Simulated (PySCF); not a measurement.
# C3H9ErN6 (Er(amd)3): the cost of one run

The runs use PySCF 2.14.0; B3LYP, Er lcecp-1-SVP with ECP57, N def2-SVP, C def2-SVP, H def2-SVP; scalar-relativistic core potentials, no spin–orbit coupling.

5 further runs of the same task are left out: 2 for a known fault of the program, 3 that didn't finish.

## 1. The system as given

19 atoms, charge 0, spin multiplicity 1.

Angles: N2–Er1–N3 54.4°, N2–Er1–C4 27.2°, N2–Er1–N8 100.7°, N2–Er1–N9 127.2°, N2–Er1–C10 116.4°, N2–Er1–N14 100.7°, N2–Er1–N15 127.2°, N2–Er1–C16 116.4°, N3–Er1–C4 27.2°, N3–Er1–N8 127.2°, N3–Er1–N9 100.7°, N3–Er1–C10 116.4°, N3–Er1–N14 127.2°, N3–Er1–N15 100.7°, N3–Er1–C16 116.4°, C4–Er1–N8 116.4°, C4–Er1–N9 116.4°, C4–Er1–C10 120.0° and more.

As a file:

```xyz
19
charge 0, multiplicity 1
Er    0.00000    0.00000    0.00000
N     2.20780    0.00000    1.13500
N     2.20780    0.00000   -1.13500
C     2.88780    0.00000    0.00000
H     3.98780    0.00000    0.00000
H     2.70780    0.00000    2.02000
H     2.70780    0.00000   -2.02000
N    -1.10390    1.91210    1.13500
N    -1.10390    1.91210   -1.13500
C    -1.44390    2.50090    0.00000
H    -1.99390    3.45360    0.00000
H    -1.35390    2.34510    2.02000
H    -1.35390    2.34510   -2.02000
N    -1.10390   -1.91210    1.13500
N    -1.10390   -1.91210   -1.13500
C    -1.44390   -2.50090    0.00000
H    -1.99390   -3.45360    0.00000
H    -1.35390   -2.34510    2.02000
H    -1.35390   -2.34510   -2.02000
```

Formal oxidation states: Er +3. Ligands: amd is formamidinate. Each metal's 11 4f electrons lie in its core potential, so multiplicities, spins and levels count the valence alone.

## 2. SCF at the start, singlet

File run.py (the lines that set the calculation):

```python
mol = gto.M(atom='''
Er     0.00000     0.00000     0.00000
N      2.20780     0.00000     1.13500
N      2.20780     0.00000    -1.13500
C      2.88780     0.00000     0.00000
H      3.98780     0.00000     0.00000
H      2.70780     0.00000     2.02000
H      2.70780     0.00000    -2.02000
N     -1.10390     1.91210     1.13500
N     -1.10390     1.91210    -1.13500
C     -1.44390     2.50090     0.00000
H     -1.99390     3.45360     0.00000
H     -1.35390     2.34510     2.02000
H     -1.35390     2.34510    -2.02000
N     -1.10390    -1.91210     1.13500
N     -1.10390    -1.91210    -1.13500
C     -1.44390    -2.50090     0.00000
H     -1.99390    -3.45360     0.00000
H     -1.35390    -2.34510     2.02000
H     -1.35390    -2.34510    -2.02000''',
    basis={'Er': 'lcecp-1-SVP', 'N': 'def2-SVP', 'C': 'def2-SVP', 'H': 'def2-SVP'},
    ecp={'Er': 'lcecp-1-SVP'},
    charge=0, spin=0)
mf = dft.RKS(mol, xc='B3LYP')
mf.grids.atom_grid = (50, 194)  # f atoms: unpruned, at least (60, 302)
mf = mf.density_fit()  # fitting sets: Er AutoAux, N def2-universal-JKFIT, C def2-universal-JKFIT, H def2-universal-JKFIT
mf.conv_tol = 1e-08; mf.max_cycle = 55
mf.kernel(dm0)  # dm0: free metal ions and neutral atoms
```

The run is started by

```console
OMP_NUM_THREADS=4 python run.py
```

Q: Estimate wall time and peak memory on 4 threads of Intel Xeon Platinum 8488C (Sapphire Rapids), shared host.

About 7.1 s, with a peak of 1.5 GiB.
